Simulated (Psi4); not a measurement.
**wB97M-V/def2-TZVP (core potential, sweep point 3) run of SnTe (SMILES [Sn][Te])**

Aim: the vertical ionisation energy of SnTe at wB97M-V/def2-TZVP (core potential, sweep point 3), from 2 runs. 

Program for the calculation: Psi4 1.11.

## 1. The structure to begin with

SnTe has 2 atoms, charge 0, and is taken as a singlet. As SMILES, `[Sn][Te]`. Geometry: a GFN2-xTB relaxation, a rough one for these elements and not checked as a minimum.

Bond lengths: Sn1–Te2 2.537 Å.

## 2. A single-point energy at wB97M-V/def2-TZVP (core potential, sweep point 3)

File calc.py:

```python
import psi4

psi4.set_memory(1600000000)
psi4.set_num_threads(1)
psi4.core.set_output_file('psi4.out', False)

molecule = psi4.geometry("""
0 1
Sn     0.00000000     0.00000000     0.00000000
Te     0.00000000     0.00000000     4.79380054
units au
symmetry c1
""")

psi4.set_options(dict(basis='def2-TZVP', reference='rks', puream=True, scf_type='pk', dft_radial_points=99, dft_spherical_points=590))

e_tot, wfn = psi4.energy("wb97m-v", return_wfn=True)
print('E =', round(e_tot, 9))
```

Started as:

```console
$ python calc.py
```

psi4.out:

```text
=> Loading Basis Set <=

    Name: DEF2-TZVP
    Role: ORBITAL
    Keyword: BASIS

    !!!  WARNING: ECP capability is in beta. Please check occupations closely.  !!!

         ---------------------------------------------------------
                                   SCF
                              RKS Reference
                        1 Threads,   1525 MiB Core
         ---------------------------------------------------------

  ==> Geometry <==

    Molecular point group: c1
    Full point group: C_inf_v

    Geometry (in Bohr), charge = 0, multiplicity = 1:

       Center              X                  Y                   Z               Mass
    ------------   -----------------  -----------------  -----------------  -----------------
         SN           0.000000000000     0.000000000000    -2.492888389610   119.902201630000
         TE           0.000000000000     0.000000000000     2.300912150390   129.906222748000

  Running in c1 symmetry.

  Rotational constants: A = ************  B =      0.04201  C =      0.04201 [cm^-1]
  Rotational constants: A = ************  B =   1259.51975  C =   1259.51975 [MHz]
  Nuclear repulsion =  110.142254687968304

  Charge       = 0
  Multiplicity = 1
  Electrons    = 46
  Nalpha       = 23
  Nbeta        = 23

  ==> Algorithm <==

  SCF Algorithm Type is PK.
  DIIS enabled.
  MOM disabled.
  Fractional occupation disabled.
  Guess Type is SAD.
  Energy threshold   = 1.00e-06
  Density threshold  = 1.00e-06
  Integral threshold = 1.00e-12

  ==> Primary Basis <==

  Basis Set: DEF2-TZVP
    Blend: DEF2-TZVP
    Number of shells: 32
    Number of basis functions: 100
    Number of Cartesian functions: 118
    Spherical Harmonics?: true
    Max angular momentum: 3

  Core potential: DEF2-TZVP
    Number of shells: 8
    Number of ECP primitives: 36
    Number of ECP core electrons: 56
    Max angular momentum: 3

  ==> DFT Potential <==

   => LibXC <=

    Version 7.1.2

   => Composite Functional: WB97M-V <=

    wB97M-V Hyb-GGA Exchange-Correlation Functional

    Deriv               =              1
    GGA                 =           TRUE
    Meta                =           TRUE

    Exchange Hybrid     =           TRUE
    MP2 Hybrid          =          FALSE

   => Exchange-Correlation Functionals <=

    1.0000   wB97M-V exchange-correlation functional

   => Exact (HF) Exchange <=

    0.8500            HF,LR [omega = 0.3000]
    0.1500               HF

   => LibXC Density Thresholds  <==

    XC_HYB_MGGA_XC_WB97M_V:  1.00E-13

   => VV10 Non-Local Parameters <=

    VV10 B              =     6.0000E+00
    VV10 C              =     1.0000E-02

   => Molecular Quadrature <=

    Radial Scheme          =       TREUTLER
    Pruning Scheme         =           NONE
    Nuclear Scheme         =       TREUTLER

    Blocking Scheme        =         OCTREE
    BS radius alpha        =              1
    Pruning alpha          =              1
    Radial Points          =             99
    Spherical Points       =            590
    Total Points           =         107249
    Total Blocks           =            944
    Max Points             =            256
    Max Functions          =             95
    Weights Tolerance      =       1.00E-15

  ==> Integral Setup <==

  Using in-core PK algorithm.
   Calculation information:
      Number of atoms:                   2
      Number of AO shells:              32
      Number of primitives:             59
      Number of atomic orbitals:       118
      Number of basis functions:       100

      Integral cutoff                 1.00e-12
      Number of threads:                 1

  Performing in-core PK
  Using 38261325 doubles for integral storage.
  We computed 129400 shell quartets total.
  Whereas there are 139656 unique shell quartets.

  Computing range-separated integrals for PK
  We computed 129400 wK shell quartets total.
  Whereas there are 139656 wK unique shell quartets.

  ==> DiskJK: Disk-Based J/K Matrices <==

    J tasked:                  Yes
    K tasked:                  Yes
    wK tasked:                 Yes
    Omega:               3.000E-01
    Memory [MiB]:              762
    Schwarz Cutoff:          1E-12

  Cached 50.0% of DFT collocation blocks in 0.300 [GiB].

  Minimum eigenvalue in the overlap matrix is 2.3479399479E-03.
  Reciprocal condition number of the overlap matrix is 5.5568241464E-04.
    Using symmetric orthogonalization.

  ==> Pre-Iterations <==

  SCF Guess: Superposition of Atomic Densities via on-the-fly atomic UHF (no occupation information).

 WARNING: Atomic UHF is not converging! Try casting from a smaller basis or call Rob at CCMST.
   -------------------------
    Irrep   Nso     Nmo
   -------------------------
     A        100     100
   -------------------------
    Total     100     100
   -------------------------

  ==> Iterations <==

                        Total Energy        Delta E     RMS |[F,P]|

   @RKS iter SAD:  -479.05056968463271   -4.79051e+02   0.00000e+00
   @RKS iter   1:  -481.61202544521353   -2.56146e+00   1.11791e-02 ADIIS/DIIS
   @RKS iter   2:  -480.66559018724666    9.46435e-01   1.56630e-02 ADIIS/DIIS
   @RKS iter   3:  -482.23148533217500   -1.56590e+00   3.34042e-03 ADIIS/DIIS
   @RKS iter   4:  -482.29151635218710   -6.00310e-02   1.54363e-03 ADIIS/DIIS
   @RKS iter   5:  -482.30296306489305   -1.14467e-02   4.01882e-04 ADIIS/DIIS
   @RKS iter   6:  -482.30362024663464   -6.57182e-04   1.11960e-04 ADIIS/DIIS
   @RKS iter   7:  -482.30376195063133   -1.41704e-04   2.75142e-05 DIIS
   @RKS iter   8:  -482.30376784010042   -5.88947e-06   6.59482e-06 DIIS
   @RKS iter   9:  -482.30376916658065   -1.32648e-06   3.67321e-06 DIIS
   @RKS iter  10:  -482.30376946484557   -2.98265e-07   1.64833e-06 DIIS
   @RKS iter  11:  -482.30376951109213   -4.62466e-08   2.21979e-07 DIIS
  Energy and wave function converged.

  ==> Post-Iterations <==

   Electrons on quadrature grid:
      Ntotal   =   46.0000004505 ; deviation = 4.505e-07

    Orbital Energies [Eh]
    ---------------------

    Doubly Occupied:

       1A     -6.401722     2A     -5.276643     3A     -4.518459
       4A     -4.518009     5A     -4.518008     6A     -3.609012
       7A     -3.609010     8A     -3.599663     9A     -1.688311
      10A     -1.686686    11A     -1.686684    12A     -1.685877
      13A     -1.685875    14A     -1.166119    15A     -1.166117
      16A     -1.159179    17A     -1.158681    18A     -1.158679
      19A     -0.715352    20A     -0.525198    21A     -0.324595
      22A     -0.311518    23A     -0.311516

    Virtual:

      24A     -0.038066    25A     -0.038066    26A      0.049606
      27A      0.132746    28A      0.132747    29A      0.148989
      30A      0.189328    31A      0.207274    32A      0.215774
      33A      0.215775    34A      0.228937    35A      0.228938
      36A      0.251348    37A      0.251349    38A      0.339883
      39A      0.339883    40A      0.391609    41A      0.439455
      42A      0.452948    43A      0.452948    44A      0.666272
      45A      0.711932    46A      0.751078    47A      0.751079
      48A      0.775383    49A      0.775385    50A      0.798557
      51A      0.798557    52A      0.807679    53A      0.807680
      54A      0.947264    55A      0.947264    56A      1.009161
      57A      1.009161    58A      1.012920    59A      1.072720
      60A      1.080170    61A      1.080171    62A      1.173663
      63A      1.173664    64A      1.180278    65A      1.180280
      66A      1.211836    67A      1.301356    68A      1.301356
      69A      1.463215    70A      1.463220    71A      1.528056
      72A      1.528057    73A      1.534825    74A      1.681622
      75A      2.341023    76A      2.341023    77A      2.366064
      78A      2.366079    79A      2.464646    80A      2.464647
      81A      2.564718    82A      2.998922    83A      2.998922
      84A      3.005470    85A      3.018845    86A      3.018856
      87A      3.117518    88A      3.117519    89A      3.410065
      90A      4.030244    91A     36.289335    92A     36.949920
      93A     36.949921    94A     37.066210    95A     39.012286
      96A     39.012287    97A     39.155606    98A     41.134043
      99A    104.713882   100A    113.527105

    Final Occupation by Irrep:
              A
    DOCC [    23 ]
    NA   [    23 ]
    NB   [    23 ]

  @RKS Final Energy:  -482.30376951109213

   => Energetics <=

    Nuclear Repulsion Energy =            110.1422546879683040
    One-Electron Energy =               -1063.7915130604719707
    Two-Electron Energy =                 498.4086914206101824
    DFT Exchange-Correlation Energy =     -27.2381890586972411
    Empirical Dispersion Energy =           0.0000000000000000
    VV10 Nonlocal Energy =                  0.1749864994986099
    Total Energy =                       -482.3037695110921277

Computation Completed

Properties will be evaluated at   0.000000,   0.000000,   0.000000 [a0]

Properties computed using the SCF density matrix

 Multipole Moments:

 ------------------------------------------------------------------------------------
     Multipole            Electronic (a.u.)      Nuclear  (a.u.)        Total (a.u.)
 ------------------------------------------------------------------------------------

 L = 1.  Multiply by 2.5417464519 to convert [e a0] to [Debye]
 Dipole X            :          0.0000218            0.0000000            0.0000218
 Dipole Y            :         -0.0000013            0.0000000           -0.0000013
 Dipole Z            :         -1.5256709            0.3783470           -1.1473239
 Magnitude           :                                                    1.1473239

 ------------------------------------------------------------------------------------

	total time  =         16 seconds =       0.27 minutes
```

Standard output:

```text
E = -482.303769511
```

Run time: 17 s. Hardware: 1 thread of Intel Xeon 6975P-C (Granite Rapids), shared host; peak memory 0.81 GiB.

[end of part 1 of 2]
